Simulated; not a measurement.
# CH8OSi2: molecular dynamics

Purpose: to follow the molecule's vibrations and see whether its bonds hold. The start is relaxed first. Runs: 250 steps of 0.5 fs under a Langevin thermostat, set from 3000 K to 9000 K by a schedule; 250 steps of 0.5 fs at constant energy (fourth-order Milne integrator), with velocities drawn for 400 K. SMILES of the start: CO[SiH2][SiH3].

All numbers below are computed with an electronic-structure code (RKS PBE0-D4/STO-3G).

## Step 1: The starting structure

Bond lengths: Si1–Si2 2.220 Å, Si2–H3 1.460 Å, Si2–H4 1.460 Å, Si2–H5 1.460 Å, Si1–H6 1.460 Å, Si1–O7 1.679 Å, O7–C8 1.420 Å, C8–H9 1.110 Å, C8–H10 1.110 Å, C8–H11 1.110 Å, Si1–H12 1.459 Å. Angles (14 of 19 angles, heavy atoms first): Si2–Si1–O7 109.5°, Si1–O7–C8 125.0°, Si1–Si2–H3 109.5°, Si1–Si2–H4 109.5°, Si1–Si2–H5 109.5°, Si2–Si1–H6 109.5°, Si2–Si1–H12 109.5°, H6–Si1–O7 109.5°, O7–Si1–H12 109.5°, O7–C8–H9 109.5°, O7–C8–H10 109.5°, O7–C8–H11 109.5°, H3–Si2–H4 109.4°, H3–Si2–H5 109.4°.

As a file:

```xyz
12

Si    0.0000    0.0000    0.0000
Si    0.0000    0.0000    2.2200
H    -1.3148   -0.4067    2.7074
H     1.0096   -0.9353    2.7074
H     0.3052    1.3420    2.7074
H     1.3768    0.0000   -0.4862
O    -0.7913    1.3709   -0.5594
C    -2.1512    1.4177   -0.9653
H    -2.7687    0.8215   -0.2614
H    -2.5023    2.4707   -0.9639
H    -2.2473    0.9975   -1.9882
H    -0.6877   -1.1914   -0.4862
```

## Step 2: Relaxing the start

The input, input.yaml:

```yaml
crystal:
  periodic: [false, false, false]
  atoms:
    - { symbol: Si, position_ang: [0.0, 0.0, 0.0] }
    - { symbol: Si, position_ang: [0.0, 0.0, 2.22] }
    - { symbol: H, position_ang: [-1.3148, -0.4067, 2.7074] }
    - { symbol: H, position_ang: [1.0096, -0.9353, 2.7074] }
    - { symbol: H, position_ang: [0.3052, 1.342, 2.7074] }
    - { symbol: H, position_ang: [1.3768, 0.0, -0.4862] }
    - { symbol: O, position_ang: [-0.7913, 1.3709, -0.5594] }
    - { symbol: C, position_ang: [-2.1512, 1.4177, -0.9653] }
    - { symbol: H, position_ang: [-2.7687, 0.8215, -0.2614] }
    - { symbol: H, position_ang: [-2.5023, 2.4707, -0.9639] }
    - { symbol: H, position_ang: [-2.2473, 0.9975, -1.9882] }
    - { symbol: H, position_ang: [-0.6877, -1.1914, -0.4862] }
basis:
  gaussian: { orbitals: STO-3G }
hamiltonian:
  xc: pbe0
  dispersion: d4
relax:
  f_tol: 0.02
  max_steps: 40
output:
  orbitals: {}
```

Run with:

```bash
> dft run input.yaml --threads 1 --pin off --max-ram 2048MiB --backend cpu --events-out ev --progress --plain --runs-dir out
```

The program printed:

```text
Warning: RAYON_NUM_THREADS=1 ignored (pool sized by the plan → 1); use --threads N
The last accepted step is kept in <dir> (removed where the run ends without a failure and the disk answers)
Engine: dft, aarch64-unknown-linux-gnu
Functional definition: PBE0
  parameter a = 0.25
  parameter kappa = 0.804
  parameter beta = 0.06672455060314922
  exchange = (1 - a)*pbe_x(kappa = kappa, mu = beta*pi^2/3) + a*exact_x
  correlation = pbe_c(beta = beta)
489 factors; integrals over basis functions are off by at most 1.4e-5 eV
mean field evaluation 1: about -18734.4388 eV, gradient 2.3e1 eV
mean field evaluation 2: about -18734.6041 eV, gradient 2.4e1 eV
mean field evaluation 4: about -18736.2379 eV, gradient 3.8e-1 eV
mean field evaluation 8: about -18736.2009 eV, gradient 1.6e-2 eV
mean field -18736.20091130 eV, -688.5426836372 hartree, gradient 5.0e-5 eV, S^2 0.000000; 0 other end points of the search recorded, 0 dependent functions left out
the calculation of the forces begins
reference -18736.20092972 eV, -688.5426843143 hartree; 25, 25 occupied and 11, 11 virtual orbitals, 489 factors
relax step   1: F+E_penalty+E_count = -18736.40389373 eV  Δ(F+E_penalty+E_count) = +0.000e0 eV  max|allowed force component| = 2.129e0 eV/Å  Δτ_max = 0.0000 Å  (20 SCF iters, accepted)
these checks for a lower state are left out or cut short: starts, cluster_reference, orbital_swaps, neighbouring_geometries, increment
489 factors; integrals over basis functions are off by at most 2.1e-5 eV
mean field evaluation 16: about -18736.4300 eV, gradient 2.0e-1 eV
mean field -18736.43023237 eV, -688.5511110309 hartree, gradient 9.1e-6 eV, S^2 0.000000; 0 other end points of the search recorded, 0 dependent functions left out
the calculation of the forces begins
reference -18736.43025072 eV, -688.5511117055 hartree; 25, 25 occupied and 11, 11 virtual orbitals, 489 factors
relax step   2: F+E_penalty+E_count = -18736.63065482 eV  Δ(F+E_penalty+E_count) = -2.268e-1 eV  max|allowed force component| = 9.927e-1 eV/Å  Δτ_max = 0.1301 Å  (23 SCF iters, accepted)
these checks for a lower state are left out or cut short: starts, cluster_reference, orbital_swaps, neighbouring_geometries, increment
489 factors; integrals over basis functions are off by at most 2.5e-5 eV
mean field -18736.48944445 eV, -688.5532870347 hartree, gradient 1.9e-5 eV, S^2 0.000000; 0 other end points of the search recorded, 0 dependent functions left out
the calculation of the forces begins
reference -18736.48946271 eV, -688.5532877057 hartree; 25, 25 occupied and 11, 11 virtual orbitals, 489 factors
relax step   3: F+E_penalty+E_count = -18736.69144339 eV  Δ(F+E_penalty+E_count) = -6.079e-2 eV  max|allowed force component| = 4.617e-1 eV/Å  Δτ_max = 0.1238 Å  (23 SCF iters, accepted)
these checks for a lower state are left out or cut short: starts, cluster_reference, orbital_swaps, neighbouring_geometries, increment
489 factors; integrals over basis functions are off by at most 3.2e-5 eV
mean field evaluation 32: about -18736.5171 eV, gradient 4.3e-4 eV
mean field -18736.51706266 eV, -688.5543019853 hartree, gradient 9.7e-6 eV, S^2 0.000000; 0 other end points of the search recorded, 0 dependent functions left out
the calculation of the forces begins
reference -18736.51708062 eV, -688.5543026454 hartree; 25, 25 occupied and 11, 11 virtual orbitals, 489 factors
relax step   4: F+E_penalty+E_count = -18736.72061054 eV  Δ(F+E_penalty+E_count) = -2.917e-2 eV  max|allowed force component| = 5.561e-1 eV/Å  Δτ_max = 0.1953 Å  (25 SCF iters, accepted)
these checks for a lower state are left out or cut short: starts, cluster_reference, orbital_swaps, neighbouring_geometries, increment
490 factors; integrals over basis functions are off by at most 3.0e-5 eV
mean field -18736.55447839 eV, -688.5556769879 hartree, gradient 2.7e-5 eV, S^2 0.000000; 0 other end points of the search recorded, 0 dependent functions left out
the calculation of the forces begins
reference -18736.55449610 eV, -688.5556776391 hartree; 25, 25 occupied and 11, 11 virtual orbitals, 490 factors
relax step   5: F+E_penalty+E_count = -18736.76015563 eV  Δ(F+E_penalty+E_count) = -3.955e-2 eV  max|allowed force component| = 1.475e-1 eV/Å  Δτ_max = 0.2000 Å  (22 SCF iters, accepted)
these checks for a lower state are left out or cut short: starts, cluster_reference, orbital_swaps, neighbouring_geometries, increment
490 factors; integrals over basis functions are off by at most 3.1e-5 eV
mean field -18736.57044961 eV, -688.5562639196 hartree, gradient 1.1e-5 eV, S^2 0.000000; 0 other end points of the search recorded, 0 dependent functions left out
the calculation of the forces begins
reference -18736.57046722 eV, -688.5562645667 hartree; 25, 25 occupied and 11, 11 virtual orbitals, 490 factors
relax step   6: F+E_penalty+E_count = -18736.77778793 eV  Δ(F+E_penalty+E_count) = -1.763e-2 eV  max|allowed force component| = 6.321e-2 eV/Å  Δτ_max = 0.1864 Å  (24 SCF iters, accepted)
these checks for a lower state are left out or cut short: starts, cluster_reference, orbital_swaps, neighbouring_geometries, increment
490 factors; integrals over basis functions are off by at most 3.6e-5 eV
mean field -18736.55383120 eV, -688.5556532041 hartree, gradient 2.0e-5 eV, S^2 0.000000; 0 other end points of the search recorded, 0 dependent functions left out
the calculation of the forces begins
reference -18736.55384856 eV, -688.5556538422 hartree; 25, 25 occupied and 11, 11 virtual orbitals, 490 factors
relax step   7: F+E_penalty+E_count = -18736.76371952 eV  Δ(F+E_penalty+E_count) = +1.407e-2 eV  max|allowed force component| = 3.216e-1 eV/Å  Δτ_max = 0.1718 Å  (24 SCF iters, rejected (line search))
these checks for a lower state are left out or cut short: starts, cluster_reference, orbital_swaps, neighbouring_geometries, increment
490 factors; integrals over basis functions are off by at most 3.3e-5 eV
mean field -18736.57401275 eV, -688.5563948627 hartree, gradient 1.8e-5 eV, S^2 0.000000; 0 other end points of the search recorded, 0 dependent functions left out
the calculation of the forces begins
reference -18736.57403022 eV, -688.5563955047 hartree; 25, 25 occupied and 11, 11 virtual orbitals, 490 factors
relax step   8: F+E_penalty+E_count = -18736.78204151 eV  Δ(F+E_penalty+E_count) = -4.254e-3 eV  max|allowed force component| = 6.666e-2 eV/Å  Δτ_max = 0.0830 Å  (24 SCF iters, accepted)
these checks for a lower state are left out or cut short: starts, cluster_reference, orbital_swaps, neighbouring_geometries, increment
490 factors; integrals over basis functions are off by at most 3.3e-5 eV
mean field evaluation 64: about -18736.6098 eV, gradient 2.8e-2 eV
mean field -18736.57500180 eV, -688.5564312095 hartree, gradient 1.8e-5 eV, S^2 0.000000; 0 other end points of the search recorded, 0 dependent functions left out
the calculation of the forces begins
reference -18736.57501922 eV, -688.5564318496 hartree; 25, 25 occupied and 11, 11 virtual orbitals, 490 factors
relax step   9: F+E_penalty+E_count = -18736.78375436 eV  Δ(F+E_penalty+E_count) = -1.713e-3 eV  max|allowed force component| = 1.572e-1 eV/Å  Δτ_max = 0.0991 Å  (24 SCF iters, accepted)
these checks for a lower state are left out or cut short: starts, cluster_reference, orbital_swaps, neighbouring_geometries, increment
490 factors; integrals over basis functions are off by at most 3.3e-5 eV
mean field -18736.57716021 eV, -688.5565105294 hartree, gradient 1.7e-5 eV, S^2 0.000000; 0 other end points of the search recorded, 0 dependent functions left out
the calculation of the forces begins
reference -18736.57717761 eV, -688.5565111692 hartree; 25, 25 occupied and 11, 11 virtual orbitals, 490 factors
relax step  10: F+E_penalty+E_count = -18736.78598020 eV  Δ(F+E_penalty+E_count) = -2.226e-3 eV  max|allowed force component| = 1.516e-2 eV/Å  Δτ_max = 0.0336 Å  (25 SCF iters, accepted)
these checks for a lower state are left out or cut short: starts, cluster_reference, orbital_swaps, neighbouring_geometries, increment
490 factors; integrals over basis functions are off by at most 3.3e-5 eV
mean field -18736.57720066 eV, -688.5565120160 hartree, gradient 1.7e-5 eV, S^2 0.000000; 0 other end points of the search recorded, 0 dependent functions left out
the calculation of the forces begins
reference -18736.57721806 eV, -688.5565126555 hartree; 25, 25 occupied and 11, 11 virtual orbitals, 490 factors
relax step  11: F+E_penalty+E_count = -18736.78615721 eV  Δ(F+E_penalty+E_count) = -1.770e-4 eV  max|allowed force component| = 6.341e-3 eV/Å  Δτ_max = 0.0234 Å  (25 SCF iters, accepted)
these checks for a lower state are left out or cut short: starts, cluster_reference, orbital_swaps, neighbouring_geometries, increment
490 factors; integrals over basis functions are off by at most 3.3e-5 eV
mean field -18736.57713949 eV, -688.5565097681 hartree, gradient 1.7e-5 eV, S^2 0.000000; 0 other end points of the search recorded, 0 dependent functions left out
the calculation of the forces begins
reference -18736.57715689 eV, -688.5565104074 hartree; 25, 25 occupied and 11, 11 virtual orbitals, 490 factors
relax step  12: F+E_penalty+E_count = -18736.78620531 eV  Δ(F+E_penalty+E_count) = -4.810e-5 eV  max|allowed force component| = 9.868e-3 eV/Å  Δτ_max = 0.0204 Å  (24 SCF iters, accepted)
490 factors; integrals over basis functions are off by at most 3.3e-5 eV
mean field evaluation 96: about -18736.6113 eV, gradient 4.5e-1 eV
mean field -18736.57713949 eV, -688.5565097681 hartree, gradient 1.7e-5 eV, S^2 0.000000; 1 other end points of the search recorded, 0 dependent functions left out
the calculation of the forces begins
reference -18736.57715689 eV, -688.5565104074 hartree; 25, 25 occupied and 11, 11 virtual orbitals, 490 factors
Total energy: -18736.78622270 eV, -688.5641934345 hartree
Atom 0 at     0.121928     0.082683    -0.153755 Å, force     0.002967     0.004582     0.001625 eV/Å
Atom 1 at    -0.179613    -0.017125     2.079039 Å, force    -0.003884    -0.005505     0.001016 eV/Å
Atom 2 at    -1.551413    -0.308948     2.420044 Å, force     0.000949    -0.000147     0.001877 eV/Å
Atom 3 at     0.642095    -1.064690     2.637196 Å, force     0.000322     0.000641     0.000127 eV/Å
Atom 4 at     0.183029     1.222268     2.723078 Å, force     0.000367     0.000662    -0.002612 eV/Å
Atom 5 at     1.520728     0.232425    -0.483243 Å, force    -0.001310    -0.000898    -0.001548 eV/Å
Atom 6 at    -0.635202     1.438285    -0.912230 Å, force    -0.006960    -0.000287     0.000534 eV/Å
Atom 7 at    -2.072691     1.360994    -0.752347 Å, force    -0.000572    -0.000737    -0.001990 eV/Å
Atom 8 at    -2.405391     1.412386     0.307094 Å, force     0.003535    -0.001150    -0.009868 eV/Å
Atom 9 at    -2.514785     2.227736    -1.277523 Å, force     0.000984    -0.006017     0.003984 eV/Å
Atom 10 at    -2.520449     0.443223    -1.190974 Å, force     0.003391     0.009205     0.004965 eV/Å
Atom 11 at    -0.359936    -1.142337    -0.764777 Å, force     0.000209    -0.000349     0.001891 eV/Å
Dipole moment:    -0.092674    -0.161045     0.109347 e Å
```

Wall time 30 s (1 thread of Arm Neoverse V1, shared host); peak memory 0.12 GiB.

Step by step:

```
step  energy from step 1 (eV)  largest force component (eV/Å)
   1                   0.0000                          2.1285
   2                  -0.2268                          0.9927
   3                  -0.2875                          0.4617
   4                  -0.3167                          0.5561
   5                  -0.3563                          0.1475
   6                  -0.3739                          0.0632
  7x                  -0.3598                          0.3216
   8                  -0.3781                          0.0667
   9                  -0.3799                          0.1572
  10                  -0.3821                          0.0152
  11                  -0.3823                          0.0063
  12                  -0.3823                          0.0099
```

Step 1 is the start. 1 step was tried and not accepted (7; marked x where the table lists them).

After: Bond lengths: Si1–Si2 2.255 Å, Si2–H3 1.443 Å, Si2–H4 1.444 Å, Si2–H5 1.443 Å, Si1–H6 1.445 Å, Si1–O7 1.728 Å, O7–C8 1.448 Å, C8–H9 1.112 Å, C8–H10 1.106 Å, C8–H11 1.111 Å, Si1–H12 1.451 Å. Angles (14 of 19 angles, heavy atoms first): Si2–Si1–O7 114.2°, Si1–O7–C8 110.2°, Si1–Si2–H3 111.7°, Si1–Si2–H4 109.8°, Si1–Si2–H5 111.7°, Si2–Si1–H6 111.1°, Si2–Si1–H12 109.6°, H6–Si1–O7 104.1°, O7–Si1–H12 109.4°, O7–C8–H9 113.6°, O7–C8–H10 107.6°, O7–C8–H11 113.6°, H3–Si2–H4 107.6°, H3–Si2–H5 107.9°.

## Step 3: Run 1

250 steps of 0.5 fs under a Langevin thermostat, set from 3000 K to 9000 K by a schedule, from the relaxed start.

The input, input.yaml:

```yaml
crystal:
  periodic: [false, false, false]
  atoms:
    - { symbol: Si, position_ang: [0.121928, 0.082683, -0.153755] }
    - { symbol: Si, position_ang: [-0.179613, -0.017125, 2.079039] }
    - { symbol: H, position_ang: [-1.551413, -0.308948, 2.420044] }
    - { symbol: H, position_ang: [0.642095, -1.06469, 2.637196] }
    - { symbol: H, position_ang: [0.183029, 1.222268, 2.723078] }
    - { symbol: H, position_ang: [1.520728, 0.232425, -0.483243] }
    - { symbol: O, position_ang: [-0.635202, 1.438285, -0.91223] }
    - { symbol: C, position_ang: [-2.072691, 1.360994, -0.752347] }
    - { symbol: H, position_ang: [-2.405391, 1.412386, 0.307094] }
    - { symbol: H, position_ang: [-2.514785, 2.227736, -1.277523] }
    - { symbol: H, position_ang: [-2.520449, 0.443223, -1.190974] }
    - { symbol: H, position_ang: [-0.359936, -1.142337, -0.764777] }
basis:
  gaussian: { orbitals: STO-3G }
hamiltonian:
  xc: pbe0
  dispersion: d4
md:
  timestep: 0.5
  n_steps: 250
  ensemble: nvt_langevin
  temperature: 3000.0
  initial_velocities: maxwell_boltzmann
  seed: 207427
  friction: 0.005
  temperature_schedule:
    - { n_steps: 62, end_temperature: 3000.0 }
    - { n_steps: 188, end_temperature: 9000.0 }
```

Run with:

```bash
> dft run input.yaml --threads 1 --pin off --max-ram 2048MiB --backend cpu --events-out ev --progress --plain --runs-dir out
```

The program printed (excerpt; [...] marks lines left out):

```text
Warning: RAYON_NUM_THREADS=1 ignored (pool sized by the plan → 1); use --threads N
[...]
[... 1 set-up line as earlier in the session ...]
[...]
496 factors; integrals over basis functions are off by at most 8.4e-6 eV
[...]
mean field -18736.57711355 eV, -688.5565088150 hartree, gradient 2.6e-5 eV, S^2 0.000000; 0 other end points of the search recorded, 0 dependent functions left out
[...]
reference -18736.57713117 eV, -688.5565094625 hartree; 25, 25 occupied and 11, 11 virtual orbitals, 496 factors
[...]
md step    72: t =    36.00 fs  T =  1179.1 K (target 3303.2 K)  F+E_penalty+E_count = -18733.77543418 eV  E_kin = 1.828984 eV  (26 SCF iters, 3 dispersion substeps)
md step    73: t =    36.50 fs  T =  1201.2 K (target 3335.1 K)  F+E_penalty+E_count = -18733.91302075 eV  E_kin = 1.863226 eV  (26 SCF iters, 3 dispersion substeps)
md step    74: t =    37.00 fs  T =  1317.2 K (target 3367.0 K)  F+E_penalty+E_count = -18734.10410905 eV  E_kin = 2.043184 eV  (26 SCF iters, 3 dispersion substeps)
```

## Step 4: More of the same log: dynamics from the start

The log, continued (excerpt; [...] marks lines left out):

```text
md step    75: t =    37.50 fs  T =  1504.0 K (target 3398.9 K)  F+E_penalty+E_count = -18734.32232624 eV  E_kin = 2.332831 eV  (26 SCF iters, 3 dispersion substeps)
[...]
md step    99: t =    49.50 fs  T =  1667.0 K (target 4164.9 K)  F+E_penalty+E_count = -18734.50613347 eV  E_kin = 2.585667 eV  (27 SCF iters, 3 dispersion substeps)
[...]
md step   171: t =    85.50 fs  T =  2554.1 K (target 6462.8 K)  F+E_penalty+E_count = -18733.95847003 eV  E_kin = 3.961752 eV  (25 SCF iters, 3 dispersion substeps)
md step   172: t =    86.00 fs  T =  2488.9 K (target 6494.7 K)  F+E_penalty+E_count = -18733.88594709 eV  E_kin = 3.860659 eV  (25 SCF iters, 3 dispersion substeps)
md step   173: t =    86.50 fs  T =  2556.7 K (target 6526.6 K)  F+E_penalty+E_count = -18733.80103987 eV  E_kin = 3.965751 eV  (22 SCF iters, 3 dispersion substeps)
```

## Step 5: More of the same log: dynamics from the start

The log, continued (excerpt; [...] marks lines left out):

```text
md step   174: t =    87.00 fs  T =  2680.4 K (target 6558.5 K)  F+E_penalty+E_count = -18733.68531864 eV  E_kin = 4.157673 eV  (25 SCF iters, 3 dispersion substeps)
[...]
md step   193: t =    96.50 fs  T =  3607.7 K (target 7164.9 K)  F+E_penalty+E_count = -18734.54328354 eV  E_kin = 5.596005 eV  (25 SCF iters, 5 dispersion substeps)
[...]
Atom 8 at    -2.639229     0.979626    -1.570668 Å, force     0.998496     2.270397    -0.521184 eV/Å
Atom 9 at    -3.063826     2.772951    -1.828126 Å, force    -0.380562     0.079612     0.675627 eV/Å
Atom 10 at    -2.113378     2.029355    -3.117279 Å, force     0.286791    -0.441222     3.237884 eV/Å
Atom 11 at     0.327934     0.566991    -1.534782 Å, force     1.208843    -3.380981    -3.560068 eV/Å
Dipole moment:    -0.143471    -0.080847    -0.194990 e Å
```

Wall time 9.2 min (1 thread of Arm Neoverse V1, shared host); peak memory 0.098 GiB.

## Step 6: The trajectory

The trajectory, every 13 steps (energies from step 0):

```
time (fs)  T (K)  potential energy change (meV/atom)
      0.0   2750                                 0.0
      6.5   1334                               209.0
     13.0   1551                               193.5
     19.5   1918                               191.3
     26.0   2006                               179.0
     32.5   2081                               136.5
     39.0   1870                               166.3
     45.5   1775                               160.4
     52.0   2149                               143.9
     58.5   2309                               185.0
     65.0   2540                               227.8
     71.5   2606                               143.6
     78.0   2211                               181.2
     84.5   2611                               219.3
     91.0   2996                               216.4
     97.5   3498                               198.0
    104.0   2941                               259.4
    110.5   3521                               202.7
    117.0   2738                               291.2
    123.5   3046                               172.5
    125.0   2715                               202.4
```

time (fs), T (K) and a bar:
```
      0.0       2750 ###################
      5.5       1776 #######
     11.0       1167 
     16.5       1495 ####
     21.5       1306 ##
     27.0       1909 #########
     32.5       2081 ###########
     38.0       1675 ######
     43.5       2113 ###########
     49.0       1516 ####
     54.5       1704 ######
     60.0       2230 #############
     65.0       2540 ################
     70.5       2827 ####################
     76.0       1569 #####
     81.5       2214 ############
     87.0       2680 ##################
     92.5       3084 #######################
     98.0       3680 ##############################
    103.5       2975 ######################
    108.5       3099 #######################
    114.0       2787 ###################
    119.5       2522 ################
    125.0       2715 ##################
```

Maxima of the velocity power spectrum (cm⁻¹, relative height; resolution about 530 cm⁻¹): 600 (100), 1130 (98), 2540 (81).

(Continued in part 2 of 2.)
